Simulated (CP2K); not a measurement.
# CH5FOSi (SMILES C[SiH](O)F): AM1

Aim: the energy change on altering one bond length of CH5FOSi at AM1, from 2 runs. 

The calculation is run with CP2K 2026.2.

4 further runs of the same task are left out: 2 that didn't finish, 2 set aside as unsound or not needed. Runs told in other sessions of the task aren't counted.

### 1 Starting point

CH5FOSi: 9 atoms, total charge 0, spin state singlet. As SMILES, `C[SiH](O)F`. The shape is that of a PBE0-D4/def2-TZVP optimisation. This is one conformer, not always the lowest.

Bond lengths: C1–Si2 1.851 Å, Si2–O3 1.634 Å, Si2–F4 1.601 Å, C1–H5 1.093 Å, C1–H6 1.093 Å, C1–H7 1.093 Å, Si2–H8 1.477 Å, O3–H9 0.958 Å. Some angles: C1–Si2–O3 113.2°, C1–Si2–F4 107.2°, O3–Si2–F4 109.7°, C1–Si2–H8 113.7°, O3–Si2–H8 105.4°, F4–Si2–H8 107.6°, Si2–C1–H5 110.5°, Si2–C1–H6 110.6°, Si2–C1–H7 111.4°, Si2–O3–H9 119.0°.

### 2 A single-point energy at AM1

mol.inp reads:

```
&force_eval
 method Quickstep
 &dft
  charge 0
  multiplicity 1
  ! Quickstep
  &qs
   method AM1
   eps_default 1.0E-10
   &se
    &coulomb
     cutoff [angstrom] 50
     rc_range [angstrom] 0
    &end coulomb
    &exchange
     cutoff [angstrom] 50
     rc_range [angstrom] 0
    &end exchange
   &end se
  &end qs
  &poisson
   periodic NONE
   poisson_solver ANALYTIC
  &end poisson
  ! SCF settings
  &scf
   scf_guess ATOMIC
   eps_scf 1.0E-07
   max_scf 80
   added_mos 8
   &diagonalization
    algorithm STANDARD
   &end diagonalization
   &mixing
    method DIRECT_P_MIXING
    alpha 0.4
   &end mixing
  &end scf
  ! extra output
  &print
   &moments
    periodic F
    reference COM
    max_moment 1
   &end moments
   &mo ON
    energies T
    occupation_numbers T
    ndigits 6
    &each
     qs_scf 0
    &end each
    add_last NUMERIC
   &end mo
   &hirshfeld OFF
   &end hirshfeld
  &end print
 &end dft
 &subsys
  &cell
   abc [angstrom] 11.5 10.6 10.8
   periodic NONE
  &end cell
  &coord
   C     -1.059200     0.382700     0.202100
   Si     0.598700    -0.059400    -0.491700
   O      1.699800    -0.426000     0.658800
   F      0.386100    -1.319200    -1.457200
   H     -1.759300     0.624200    -0.601500
   H     -0.982100     1.251700     0.860100
   H     -1.484000    -0.445000     0.776700
   H      1.214000     1.018000    -1.292600
   H      1.474600    -1.073100     1.328200
  &end coord
  &topology
   &center_coordinates
   &end center_coordinates
  &end topology
 &end subsys
&end force_eval

&global
 project_name mol
 run_type ENERGY
 print_level MEDIUM
&end global
```

Run with:

```sh
$ OMP_NUM_THREADS=1 cp2k.psmp mol.inp > mol.out
```

The program printed:

```text
CP2K| version string:                                       CP2K version 2026.2
[...]
 GLOBAL| Method name                                                        CP2K
[...]
 GLOBAL| Run type                                                         ENERGY
[...]
                             - Atoms:                                          9
[...]
                             - Spherical basis functions:                     21
[...]
 Number of electrons:                                                         26
[...]
     1 P_Mix/Diag. 0.40E+00    0.0     0.68857659       -34.5758823737 -3.46E+01
[...]
    18 DIIS/Diag.  0.37E-07    0.0     0.00000008       -40.0343849114 -3.77E-13
  *** SCF run converged in    18 steps ***
  Core-core repulsion energy [eV]:                           1611.75364019969334
  Core Hamiltonian energy [eV]:                             -1817.97773140397021
  Two-electron integral energy [eV]:                        -1766.33384815978411
  Electronic energy [eV]:                                   -2701.14465548386261
  Total energy [eV]:                                        -1089.39101528416904
  Atomic reference energy [eV]:                              1081.99915231675664
  Heat of formation [kcal/mol]:                              -170.46042303240279
[...]
 SE_DIPOLE| Moment [Debye]          1.23810873      -0.30145106      -1.27049945
 SE_DIPOLE| Derivative [a.u.]       0.00000000       0.00000000       0.00000000
 ENERGY| Total FORCE_EVAL ( QS ) energy [hartree]            -40.034384911360974
[...]
```

It took 0.33 s on 1 thread of Arm Neoverse V1, shared host; peak memory 0.14 GiB.

### 3 The distorted shape, same level

molecule.inp reads:

```
&GLOBAL
   PROJECT_NAME molecule
   RUN_TYPE ENERGY
   PRINT_LEVEL MEDIUM
&END GLOBAL
&FORCE_EVAL
   METHOD Quickstep
   &DFT
      &QS
         METHOD AM1
         EPS_DEFAULT 1.0E-10
         &SE
            &COULOMB
               CUTOFF [angstrom] 50
               RC_RANGE [angstrom] 0
            &END COULOMB
            &EXCHANGE
               CUTOFF [angstrom] 50
               RC_RANGE [angstrom] 0
            &END EXCHANGE
         &END SE
      &END QS
      &POISSON
         PERIODIC NONE
         POISSON_SOLVER ANALYTIC
      &END POISSON
      # self-consistent field
      &SCF
         SCF_GUESS ATOMIC
         EPS_SCF 1.0E-07
         MAX_SCF 80
         ADDED_MOS 8
         &DIAGONALIZATION
            ALGORITHM STANDARD
         &END DIAGONALIZATION
         &MIXING
            METHOD DIRECT_P_MIXING
            ALPHA 0.4
         &END MIXING
      &END SCF
      &PRINT
         &MOMENTS
            PERIODIC F
            REFERENCE COM
            MAX_MOMENT 1
         &END MOMENTS
         &MO ON
            ENERGIES T
            OCCUPATION_NUMBERS T
            NDIGITS 6
            &EACH
               QS_SCF 0
            &END EACH
            ADD_LAST NUMERIC
         &END MO
         &HIRSHFELD OFF
         &END HIRSHFELD
      &END PRINT
   &END DFT
   &SUBSYS
      # vacuum box
      &CELL
         ABC 11.8 10.6 11.1
         PERIODIC NONE
      &END CELL
      &COORD
         C     -1.389528     0.492679    -0.143048
         Si     0.268372     0.050579    -0.836848
         O      1.699800    -0.426000     0.658800
         F      0.055772    -1.209221    -1.802348
         H     -2.089628     0.734179    -0.946648
         H     -1.312428     1.361679     0.514952
         H     -1.814328    -0.335021     0.431552
         H      0.883672     1.127979    -1.637748
         H      1.474600    -1.073100     1.328200
      &END COORD
      &TOPOLOGY
         &CENTER_COORDINATES
         &END CENTER_COORDINATES
      &END TOPOLOGY
   &END SUBSYS
&END FORCE_EVAL
```

Run with:

```sh
$ OMP_NUM_THREADS=1 cp2k.psmp -i molecule.inp -o molecule.out
```

The program printed:

```text
CP2K| version string:                                       CP2K version 2026.2
[...]
 GLOBAL| Method name                                                        CP2K
[...]
 GLOBAL| Run type                                                         ENERGY
[...]
                             - Atoms:                                          9
[...]
                             - Spherical basis functions:                     21
[...]
 Number of electrons:                                                         26
[...]
     1 P_Mix/Diag. 0.40E+00    0.0     0.68750715       -34.7228311892 -3.47E+01
[...]
    22 DIIS/Diag.  0.44E-07    0.0     0.00000005       -40.0001893274 -2.13E-14
  *** SCF run converged in    22 steps ***
  Core-core repulsion energy [eV]:                           1518.24248776050240
  Core Hamiltonian energy [eV]:                             -1809.82736428519570
  Two-electron integral energy [eV]:                        -1593.75125919728953
  Electronic energy [eV]:                                   -2606.70299388384046
  Total energy [eV]:                                        -1088.46050612333806
  Atomic reference energy [eV]:                              1081.99915231675664
  Heat of formation [kcal/mol]:                              -149.00237032092275
[...]
 SE_DIPOLE| Moment [Debye]          2.37351257      -0.74775428      -0.14666159
 SE_DIPOLE| Derivative [a.u.]       0.00000000       0.00000000       0.00000000
 ENERGY| Total FORCE_EVAL ( QS ) energy [hartree]            -40.000189327419484
[...]
```

It took 0.3 s on 1 thread of Arm Neoverse V1, shared host; peak memory 0.13 GiB.

### 4 Outcome

At AM1:

| quantity | value |
| --- | --- |
| first shape: total energy | -40.03438 Eh |
| first shape: dipole moment | 1.80 D |
| first shape: HOMO energy | -11.18 eV |
| first shape: LUMO energy | 1.48 eV |
| first shape: HOMO–LUMO gap | 12.67 eV |
| first shape: heat of formation | -170.5 kcal/mol |
| distorted shape: total energy | -40.00019 Eh |
| distorted shape: dipole moment | 2.49 D |
| distorted shape: HOMO energy | -11.32 eV |
| distorted shape: LUMO energy | 0.33 eV |
| distorted shape: HOMO–LUMO gap | 11.65 eV |
| distorted shape: heat of formation | -149.0 kcal/mol |
| energy change with the Si2–O3 bond stretched from 1.634 to 2.124 Å | 0.931 eV |

In words: With the Si2–O3 bond stretched from 1.634 to 2.124 Å the energy rises by 0.93 eV (89.8 kJ/mol). The first shape isn't relaxed at this level, so the change isn't measured from a minimum.
